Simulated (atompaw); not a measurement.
# A PAW (atompaw) potential for In, from input to tests

Aim: build the potential from the settings below, then test how well it stands in for the atom: scattering, ghost states and the plane-wave cutoff that it needs.

The numbers are computed with atompaw 4.2.0.5 (PBE, scalar-relativistic, spin-unpolarised reference atom).

## (1) The atom and the settings

Typed settings, in words:

```json
{
  "element": "indium (In, Z = 49)",
  "type": "PAW",
  "frozen core": "[Ar] 3d10",
  "valence charge": "21",
  "reference configuration": "4s2 4p6 4d10 5s2 5p1",
  "partial waves": "4s (bound): rc 1.05 bohr; 5s (bound): rc 1.85 bohr; 4p (bound): rc 1.30 bohr; 5p (bound): rc 1.30 bohr; 4d (bound): rc 1.85 bohr; 4d channel at -0.75 Ry: rc 1.85 bohr",
  "local potential": "vpsmatchnc scheme with l = 3 at 0.5 Ry, radius 1.65 bohr",
  "core correction": "smooth core density matched at 1.50 bohr",
  "augmentation charge": "besselshape compensation charge, radius 1.50 bohr; PAW radius 1.85 bohr; waves and projectors: custom polynom2 7 10 vanderbiltortho"
}
```

## (2) The generation run

Input file In.input:

```
In 49
GGA-PBE scalarrelativistic loggrid 1500 logderivrange -11 5 401
5 5 4 0 0 0
5 1 1
0 0 0
c
c
c
v
v
c
c
v
v
c
v
2
1.85 1.50 1.65 1.50
n
n
y
-0.75
n
custom polynom2 7 10 vanderbiltortho besselshape
3 0.5 vpsmatchnc
1.05
1.85
1.30
1.30
1.85
1.85
PWSCFOUT
UPFDX 0.0125d0 UPFXMIN -7.d0 UPFZMESH 49.d0
END
```

Run with:

```sh
$ atompaw < In.input > In.log
```

The output, the file In (summary file):

```text
 Completed calculations for In (AE)

 Exchange-correlation type: GGA, Perdew-Burke-Ernzerhof

 Radial integration grid is logarithmic 
 r0 =   1.7725997E-04 h =   8.6857385E-03   n =      1500 rmax =   8.0000000E+01

 Scalar relativistic calculation

 AEatom converged in  29 iterations
   nz     =  49.00
   delta  =       9.695007957206E-16

 All Electron Orbital energies:         
  n  l      occupancy      energy
  1  0      2.0000000E+00 -2.0399100E+03
  2  0      2.0000000E+00 -3.0543362E+02
  3  0      2.0000000E+00 -5.7958662E+01
  4  0      2.0000000E+00 -8.7948217E+00
  5  0      2.0000000E+00 -6.0352993E-01
  2  1      6.0000000E+00 -2.7413736E+02
  3  1      6.0000000E+00 -4.7710524E+01
  4  1      6.0000000E+00 -5.7424632E+00
  5  1      1.0000000E+00 -1.8512190E-01
  3  2      1.0000000E+01 -3.1803706E+01
  4  2      1.0000000E+01 -1.3687844E+00

 Total energy
   Total                    :   -11763.27201506159508

 ---
 Completed calculations for In (SC)

 Exchange-correlation type: GGA, Perdew-Burke-Ernzerhof

 Radial integration grid is logarithmic 
 r0 =   1.7725997E-04 h =   8.6857385E-03   n =      1500 rmax =   8.0000000E+01

 Scalar relativistic calculation

 SCatom converged in   6 iterations
   nz     =  49.00
   delta  =       3.062263147445E-15

 Valence Electron Orbital energies:         
  n  l      occupancy      energy
   4  0      2.0000000E+00 -8.7948217E+00
   5  0      2.0000000E+00 -6.0352993E-01
   4  1      6.0000000E+00 -5.7424632E+00
   5  1      1.0000000E+00 -1.8512190E-01
   4  2      1.0000000E+01 -1.3687844E+00

 Total energy
   Total                    :   -11763.27201503243305
   Valence                  :     -658.17863485532234

 PAW parameters: 
       lmax =            2
         rc =    1.8608043262843788     
        irc =         1067
   rc_shape =    1.5106333872581097     
    rc_vloc =    1.6621016241381024     
    rc_core =    1.5106333872581097     
   Vloc: VPS match (norm-conservation) with l= 3;e=   5.0000E-01
   Projector type: improved polynomial pseudization + Vanderbilt ortho.
   Bessel compensation charge shape zeroed at   1.5106E+00

 Number of basis functions     6
 No.   n  nodes  l      Energy         Cp coeff         Occ
  1    4    3    0   -0.8794822E+01  0.5731792E-01  0.2000000E+01
  2    5    4    0   -0.6035299E+00  0.2731470E+01  0.2000000E+01
  3    4    2    1   -0.5742463E+01  0.7315292E+00  0.6000000E+01
  4    5    3    1   -0.1851219E+00  0.2470212E+02  0.1000000E+01
  5    4    1    2   -0.1368784E+01 -0.8933074E+01  0.1000000E+02
  6  999    2    2   -0.7500000E+00 -0.7388596E-01  0.0000000E+00

 Eigenvalues of overlap operator (in the basis of projectors):
    1        3.58973886E-02
    2        3.95597999E-01
    3        1.90495623E+00
    4        7.13787228E+01
    5        1.84149169E+03
    6        3.82707753E+03

 Orbital leakage outside PAW augmentation regions
   orb  is_core?  %out_of_sphere
   1 0    T           0.00
   2 0    T           0.00
   3 0    T           0.00
   4 0    F           0.39
   5 0    F          78.54
   2 1    T          -0.00
   3 1    T           0.00
   4 1    F           1.21
   5 1    F          93.22
   3 2    T           0.00
   4 2    F          10.07

 Summary of PAW energies
   Total valence energy     :   -658.17892534546752
   Smooth energy            :     26.84002274406100
   One center               :   -685.01894808952852
   Smooth kinetic           :     57.09501433736335
   Vloc energy              :    -63.98283452188356
   Smooth exch-corr         :    -17.35666002305745
   One-center xc            :   -301.63428849389425
```

It took 2.9 s on 1 thread of AMD EPYC 9R45, shared host.

Partial waves on a coarse radial grid (AE all-electron, PS pseudo):

| r (bohr) | 4s AE | 4s PS | 5s AE | 5s PS |
| --- | --- | --- | --- | --- |
| 0.071 | 0.4266 | 0.2323 | -0.1269 | -0.0310 |
| 0.142 | 0.0738 | 0.4569 | -0.0190 | -0.0601 |
| 0.213 | -0.5714 | 0.6667 | 0.1716 | -0.0856 |
| 0.285 | -0.6934 | 0.8583 | 0.1984 | -0.1060 |
| 0.356 | -0.3838 | 1.0210 | 0.0937 | -0.1195 |
| 0.427 | 0.0912 | 1.1535 | -0.0558 | -0.1252 |
| 0.498 | 0.5489 | 1.2527 | -0.1901 | -0.1224 |
| 0.569 | 0.9036 | 1.3163 | -0.2808 | -0.1107 |
| 0.640 | 1.1336 | 1.3441 | -0.3212 | -0.0903 |
| 0.712 | 1.2501 | 1.3375 | -0.3157 | -0.0608 |
| 0.783 | 1.2740 | 1.3004 | -0.2742 | -0.0239 |
| 0.854 | 1.2339 | 1.2372 | -0.2076 | 0.0198 |
| 0.925 | 1.1528 | 1.1519 | -0.1254 | 0.0692 |
| 0.996 | 1.0490 | 1.0488 | -0.0354 | 0.1230 |
| 1.067 | 0.9358 | 0.9358 | 0.0565 | 0.1798 |
| 1.138 | 0.8220 | 0.8220 | 0.1462 | 0.2379 |
| 1.210 | 0.7119 | 0.7119 | 0.2320 | 0.2969 |
| 1.281 | 0.6118 | 0.6118 | 0.3098 | 0.3538 |
| 1.352 | 0.5217 | 0.5217 | 0.3800 | 0.4081 |
| 1.423 | 0.4421 | 0.4421 | 0.4422 | 0.4589 |
| 1.494 | 0.3727 | 0.3727 | 0.4963 | 0.5054 |
| 1.565 | 0.3126 | 0.3126 | 0.5428 | 0.5470 |
| 1.637 | 0.2608 | 0.2608 | 0.5823 | 0.5839 |
| 1.708 | 0.2173 | 0.2173 | 0.6144 | 0.6148 |
| 1.779 | 0.1806 | 0.1806 | 0.6403 | 0.6403 |
| 1.850 | 0.1497 | 0.1497 | 0.6604 | 0.6604 |

## (3) Logarithmic derivatives

Taken from the files of the generation run. The phase is arctan(r·u′/u) with u = r·R, unwrapped, with energies in Ry. A pole is an energy at which the radial function vanishes at the test radius. The pseudo phase is shifted by a multiple of π to meet the all-electron one at the reference energy. Levels narrower than the energy grid can be missing from the poles. The last column is the largest difference on the grid between −1 and +1 Ry.

| channel | radius (bohr) | reference (Ry) | poles AE | poles PS | window around the reference with phases within 0.05 rad (Ry) | largest difference near zero (rad) |
| --- | --- | --- | --- | --- | --- | --- |
| s | 1.86 | -0.60 | -8.68 | -8.68, -0.34 | below -0.4 | 3.103 |
| p | 1.86 | -0.19 | -5.51 | -5.51 | the whole range | 0.000 |
| d | 1.86 | -1.37 | -0.62 | -0.62 | below 4.1 | 0.000 |

Phases (rad) along the scan:

| E (Ry) | s AE | s PS | p AE | p PS |
| --- | --- | --- | --- | --- |
| -11.00 | 1.376 | 1.375 | 1.391 | 1.391 |
| -10.52 | 1.365 | 1.364 | 1.385 | 1.385 |
| -10.04 | 1.349 | 1.347 | 1.378 | 1.378 |
| -9.56 | 1.316 | 1.314 | 1.371 | 1.371 |
| -9.08 | 1.139 | 1.135 | 1.362 | 1.362 |
| -8.60 | -1.626 | -1.627 | 1.351 | 1.352 |
| -8.12 | -1.723 | -1.724 | 1.338 | 1.338 |
| -7.64 | -1.752 | -1.754 | 1.319 | 1.319 |
| -7.16 | -1.770 | -1.772 | 1.290 | 1.290 |
| -6.68 | -1.786 | -1.788 | 1.230 | 1.230 |
| -6.20 | -1.801 | -1.803 | 0.991 | 0.991 |
| -5.72 | -1.816 | -1.819 | -1.367 | -1.367 |
| -5.24 | -1.833 | -1.836 | -1.661 | -1.661 |
| -4.76 | -1.852 | -1.855 | -1.730 | -1.730 |
| -4.28 | -1.874 | -1.878 | -1.767 | -1.767 |
| -3.80 | -1.900 | -1.905 | -1.795 | -1.795 |
| -3.32 | -1.933 | -1.938 | -1.821 | -1.821 |
| -2.84 | -1.974 | -1.980 | -1.847 | -1.847 |
| -2.36 | -2.029 | -2.035 | -1.876 | -1.876 |
| -1.88 | -2.105 | -2.111 | -1.910 | -1.910 |
| -1.40 | -2.216 | -2.221 | -1.951 | -1.951 |
| -0.92 | -2.388 | -2.391 | -2.004 | -2.004 |
| -0.44 | -2.671 | -2.679 | -2.076 | -2.076 |
| 0.04 | -3.110 | -6.209 | -2.177 | -2.177 |
| 0.52 | -3.608 | -6.695 | -2.332 | -2.332 |
| 1.00 | -3.981 | -7.073 | -2.579 | -2.579 |
| 1.48 | -4.211 | -7.313 | -2.969 | -2.970 |
| 1.96 | -4.354 | -7.464 | -3.459 | -3.459 |
| 2.44 | -4.448 | -7.564 | -3.868 | -3.869 |
| 2.92 | -4.515 | -7.634 | -4.131 | -4.132 |
| 3.40 | -4.565 | -7.686 | -4.295 | -4.296 |
| 3.88 | -4.603 | -7.727 | -4.402 | -4.403 |
| 4.36 | -4.635 | -7.760 | -4.476 | -4.477 |
| 4.84 | -4.661 | -7.787 | -4.531 | -4.532 |

## (4) Cutoff and ghost test in a Bessel basis

A separate test, outside the generator: the pseudo-atom's Hamiltonian at the reference potential is diagonalised in spherical Bessel functions j_l(qr) that vanish at 20 bohr, with q² up to the cutoff.

All-electron valence levels (Ry): 4s -8.7948, 5s -0.6035, 4p -5.7425, 5p -0.1851, 4d -1.3688. The lowest levels of each channel (Ry) by cutoff; the last column sums, over occupied levels, occupation times the distance from the level at 400 Ry. A positive value at high cutoff is not a bound level.

| cutoff (Ry) | s #1 | s #2 | p #1 | p #2 | d #1 | f #1 | Σ f·Δε (mRy) |
| --- | --- | --- | --- | --- | --- | --- | --- |
| 8 | -6.6455 | -0.5297 | -3.1213 | -0.0751 | -0.1912 | 0.0989 | 32057.5 |
| 25 | -8.7881 | -0.6035 | -5.7260 | -0.1839 | -1.3679 | 0.0989 | 120.4 |
| 50 | -8.7937 | -0.6035 | -5.7357 | -0.1846 | -1.3684 | 0.0989 | 45.1 |
| 100 | -8.7945 | -0.6035 | -5.7375 | -0.1847 | -1.3685 | 0.0989 | 31.3 |
| 180 | -8.7947 | -0.6035 | -5.7396 | -0.1849 | -1.3687 | 0.0989 | 16.7 |
| 230 | -8.7947 | -0.6035 | -5.7408 | -0.1850 | -1.3687 | 0.0989 | 8.7 |
| 400 | -8.7948 | -0.6035 | -5.7421 | -0.1851 | -1.3688 | 0.0989 | 0.0 |

The sum stays within 10 mRy from 230 Ry and within 1 mRy only somewhere over 300 Ry. The sum leaves out empty levels, which can need more. Ghost test: no level below the all-electron spectrum of its channel (s, p, d, f tested).

## (5) What came out

| quantity | value |
| --- | --- |
| cutoffs for 10 and 1 mRy, occupied levels | 230 Ry and over 300 Ry |
| bound ghosts | none below the valence levels; a pole at negative energy in s is suspect |
| largest phase difference near zero energy, channels read | 3.103 rad |
| lowest eigenvalue of the overlap (Bessel basis) | 0.501 (s) |
| share of valence orbitals outside the PAW sphere | 4s 0 %, 5s 79 %, 4p 1 %, 5p 93 %, 4d 10 % |
| UPF file | written |

**Reading.** The potential is very hard: the looser tolerance needs 230 Ry. The tighter tolerance needs over 300 Ry, and converged work needs a cutoff nearer that. The slowest occupied level is 4p: taken alone it needs 260 Ry to come within 1 mRy, against 55 Ry for 4s. The ghost test, which looks below the valence levels, finds nothing, but the pseudo curve has an extra pole at negative energy (s at -0.34 Ry): a spurious bound state among the atom's levels is likely, and the file can't be cleared. Of the channels read, s scatters worst near zero energy, by up to 3.10 rad (at the energies tabulated). A step near π is an extra or missing state, not a misfit of shape. The pseudo curves have a pole with no partner nearby in the atom's: s at -0.34 Ry. These are tests on the free atom; a crystal test is still owed.
